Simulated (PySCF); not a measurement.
# InClF2 (SMILES [F][In]([F])[Cl]), step by step

Wanted: a structure relaxation (CAM-QTP01/ma-def2-SVP), then the harmonic vibrations of InClF2. The job is set up through a Python script.

The results are computed with PySCF 2.14.0.

## 1. The system as given

The species is InClF2 (4 atoms), meant as a singlet with charge 0. As SMILES, `[F][In]([F])[Cl]`. All atoms were displaced at random from a relaxed shape. The run starts from this shape.

Bond lengths: F1–In2 1.810 Å, In2–F3 2.040 Å, In2–Cl4 2.311 Å. Angles: F1–In2–F3 116.3°, F1–In2–Cl4 121.5°, F3–In2–Cl4 122.2°.

## 2. A geometry optimisation at CAM-QTP01/ma-def2-SVP (core potential) (run 1)

input.py reads:

```python
from pyscf import gto, dft
from pyscf.geomopt.geometric_solver import kernel as optimise

mol = gto.M(
    atom='''
F        0.570750       0.636760       1.585654
In       0.002992      -0.029826       0.001550
F        0.810571      -1.813763      -0.570440
Cl      -1.483355       1.132626      -1.333497
''',
    basis='ma-def2-svp',
    verbose=3,
    max_memory=1860,
    ecp={'In': 'def2-svp'},
    spin=0,
)

mf = dft.RKS(mol, xc='hyb_gga_xc_cam_qtp_01')
converged, mol_eq = optimise(mf, maxsteps=100, convergence_set='GAU_TIGHT')
print('converged:', converged)
print(mol_eq.tostring())

mf.reset(mol_eq)
mol = mol_eq
mf.kernel()
etot = mf.e_tot
print('Final energy', etot)
```

The run is started by

```
$ OMP_NUM_THREADS=1 python input.py
```

What it wrote:

```text
convergence_set           GAU_TIGHT
maxiter                   100
----------------------------------------------------------
Custom engine selected.
Bonds will be generated from interatomic distances less than 1.20 times sum of covalent radii
12 internal coordinates being used (instead of 12 Cartesians)
Internal coordinate system (atoms numbered from 1):
Distance 1-2
Distance 2-3
Distance 2-4
Angle 1-2-4
Angle 3-2-4
Out-of-Plane 2-1-3-4
Translation-X 1-4
Translation-Y 1-4
Translation-Z 1-4
Rotation-A 1-4
Rotation-B 1-4
Rotation-C 1-4
> ===== Optimization Info: ====
> Job type: Energy minimization
> Maximum number of optimization cycles: 100
> Initial / maximum trust radius (Angstrom): 0.100 / 0.300
> Convergence Criteria:
> Will converge when all 5 criteria are reached:
>  |Delta-E| < 1.00e-06
>  RMS-Grad  < 1.00e-05
>  Max-Grad  < 1.50e-05
>  RMS-Disp  < 4.00e-05
>  Max-Disp  < 6.00e-05
> === End Optimization Info ===

Geometry optimization cycle 1
Cartesian coordinates (Angstrom)
 Atom        New coordinates             dX        dY        dZ
   F   0.570750   0.636760   1.585654    0.000000  0.000000  0.000000
  In   0.002992  -0.029826   0.001550    0.000000  0.000000  0.000000
   F   0.810571  -1.813763  -0.570440   -0.000000  0.000000  0.000000
  Cl  -1.483355   1.132626  -1.333497    0.000000 -0.000000  0.000000

WARN: Mole.unit (angstrom) is changed to Bohr

converged SCF energy = -849.573857986718
[... 8 lines left out ...]
Step    0 : Gradient = 6.559e-02/9.868e-02 (rms/max) Energy = -849.5738579867
[... 9 lines left out ...]
converged SCF energy = -849.584996458832
[... 18 lines left out ...]
converged SCF energy = -849.58598806337
[... 18 lines left out ...]
converged SCF energy = -849.586233843928
[... 18 lines left out ...]
converged SCF energy = -849.586241241057
[... 18 lines left out ...]
converged SCF energy = -849.586259930012
[... 18 lines left out ...]
converged SCF energy = -849.586260623904
[... 18 lines left out ...]
converged SCF energy = -849.586261509643
[... 18 lines left out ...]
converged SCF energy = -849.586262325376
[... 18 lines left out ...]
converged SCF energy = -849.586263455187
[... 18 lines left out ...]
converged SCF energy = -849.58626519555
[... 19 lines left out ...]
converged SCF energy = -849.586266540774
[... 18 lines left out ...]
converged SCF energy = -849.586266813938
[... 18 lines left out ...]
converged SCF energy = -849.586267134209
[... 18 lines left out ...]
converged SCF energy = -849.586267485657
[... 18 lines left out ...]
converged SCF energy = -849.586267858758
[... 18 lines left out ...]
converged SCF energy = -849.586268152839
[... 18 lines left out ...]
converged SCF energy = -849.586268174668
[... 18 lines left out ...]
converged SCF energy = -849.586268151258
--------------- RKS_Scanner gradients ---------------
         x                y                z
0 F     0.0000702699     0.0000713684    -0.0000700098
1 In     0.0000084331     0.0000450636    -0.0000395063
2 F    -0.0000569424     0.0000063090    -0.0000125707
3 Cl    -0.0000415245     0.0000249961     0.0000007056
----------------------------------------------
cycle 19: E = -849.586268151  dE = 2.34101e-08  norm(grad) = 0.000156157
Step   18 : Displace = 7.254e-05/9.550e-05 (rms/max) Trust = 2.301e-03 (+) Grad = 4.318e-06/5.639e-06 (rms/max) E (change) = -849.5862681513 (+2.341e-08) Quality = -9.062
Not rejecting step - energy change meets convergence criteria
Hessian Eigenvalues: 2.19703e-03 1.85744e-02 4.65020e-02 ... 1.69296e-01 2.42507e-01 4.27865e-01

Geometry optimization cycle 20
Cartesian coordinates (Angstrom)
 Atom        New coordinates             dX        dY        dZ
   F   0.563386   0.586432   1.726304    0.000183  0.000168 -0.000173
  In   0.011588  -0.088008  -0.001562   -0.000013  0.000082 -0.000094
   F   0.786056  -1.783352  -0.522138    0.000119  0.000132 -0.000058
  Cl  -1.463923   1.046918  -1.340001   -0.000276 -0.000115  0.000032
converged SCF energy = -849.586268123548
--------------- RKS_Scanner gradients ---------------
         x                y                z
0 F     0.0000734640     0.0000728321    -0.0000637044
1 In     0.0000051416     0.0000423839    -0.0000472337
2 F    -0.0000561098     0.0000066520    -0.0000114396
3 Cl    -0.0000418667     0.0000255617     0.0000005560
----------------------------------------------
cycle 20: E = -849.586268124  dE = 2.77099e-08  norm(grad) = 0.000156664
Step   19 : Displace = 3.617e-05/4.259e-05 (rms/max) Trust = 3.627e-05 (-) Grad = 5.833e-06/7.330e-06 (rms/max) E (change) = -849.5862681235 (+2.771e-08) Quality = -6.513
Hessian Eigenvalues: 2.19703e-03 1.85744e-02 4.65020e-02 ... 1.69296e-01 2.42507e-01 4.27865e-01
Converged! =D

converged: True
F           0.56338605        0.58643212        1.72630377
In          0.01158791       -0.08800830       -0.00156183
F           0.78605643       -1.78335247       -0.52213803
Cl         -1.46392265        1.04691755       -1.34000051
converged SCF energy = -849.58626812368
Final energy -849.5862681236802
```

Run time: 19 min. Hardware: 1 thread of Intel Xeon at 2.50GHz (Skylake/Cascade Lake), shared host; peak memory 0.87 GiB.

The path in brief:

```tsv
step	energy from the first frame kept (eV)	largest force (eV/Å)
0	0.0000	5.0742
1	-0.3031	1.4229
2	-0.3301	0.3788
3	-0.3368	0.1481
4	-0.3370	0.1013
5	-0.3375	0.0131
6	-0.3375	0.0068
7	-0.3375	0.0415
8	-0.3375	0.0446
9	-0.3376	0.0271
10	-0.3376	0.0131
11	-0.3377	0.0202
12	-0.3377	0.0165
13	-0.3377	0.0121
14	-0.3377	0.0081
15	-0.3377	0.0067
16	-0.3377	0.0064
17	-0.3377	0.0064
18	-0.3377	0.0063
19	-0.3377	0.0062
```

After the run. Bond lengths: F1–In2 1.935 Å, In2–F3 1.935 Å, In2–Cl4 2.293 Å. Angles: F1–In2–F3 115.6°, F1–In2–Cl4 122.2°, F3–In2–Cl4 122.3°.

## 3. Vibrational wavenumbers at CAM-QTP01/ma-def2-SVP (core potential) (run 2)

calc.py reads:

```python
from pyscf import gto, dft, symm
from pyscf.hessian import thermo

system = gto.Mole()
system.atom = '''
F      0.697769     0.562547     1.858159
In     0.143835    -0.110634     0.130473
F      0.918002    -1.805359    -0.392491
Cl    -1.331676     1.024292    -1.207966
'''
system.ecp = {'In': 'def2-svp'}
system.basis = 'ma-def2-svp'
system.verbose = 3
system.max_memory = 1860
system.build()

calc0 = dft.RKS(system)
calc0.xc = 'hyb_gga_xc_cam_qtp_01'
calc0.kernel()

e_tot = calc0.e_tot
print(f'total energy: {e_tot:.8f} hartree')
hess = calc0.Hessian().kernel()
modes = thermo.harmonic_analysis(system, hess)
thermo.dump_normal_mode(system, modes)
symm.geom.TOLERANCE = 1e-3  # for the symmetry number
th = thermo.thermo(calc0, modes['freq_au'], 298.15, 101325)
thermo.dump_thermo(system, th)
```

The run is started by

```
$ OMP_NUM_THREADS=1 python calc.py
```

What it wrote:

```text
converged SCF energy = -849.586267952105
total energy: -849.58626795 hartree
```

Run time: 5.5 min. Hardware: 1 thread of Intel Xeon at 2.50GHz (Skylake/Cascade Lake), shared host.

The run was cut off at its time limit.

## 4. Summary of results

```
                                             quantity                value
run 1, CAM-QTP01/ma-def2-SVP: total energy at the end        -849.58627 Eh
          run 1, CAM-QTP01/ma-def2-SVP: dipole moment               1.32 D
            run 1, CAM-QTP01/ma-def2-SVP: HOMO energy            -12.86 eV
            run 1, CAM-QTP01/ma-def2-SVP: LUMO energy             -1.74 eV
          run 1, CAM-QTP01/ma-def2-SVP: HOMO–LUMO gap             11.11 eV
                         run 2, CAM-QTP01/ma-def2-SVP  no result (timeout)
```

In words: The optimisation (run 1, CAM-QTP01/ma-def2-SVP) took 19 steps and changed the energy by -0.338 eV. 1 of the 2 runs did not end normally.
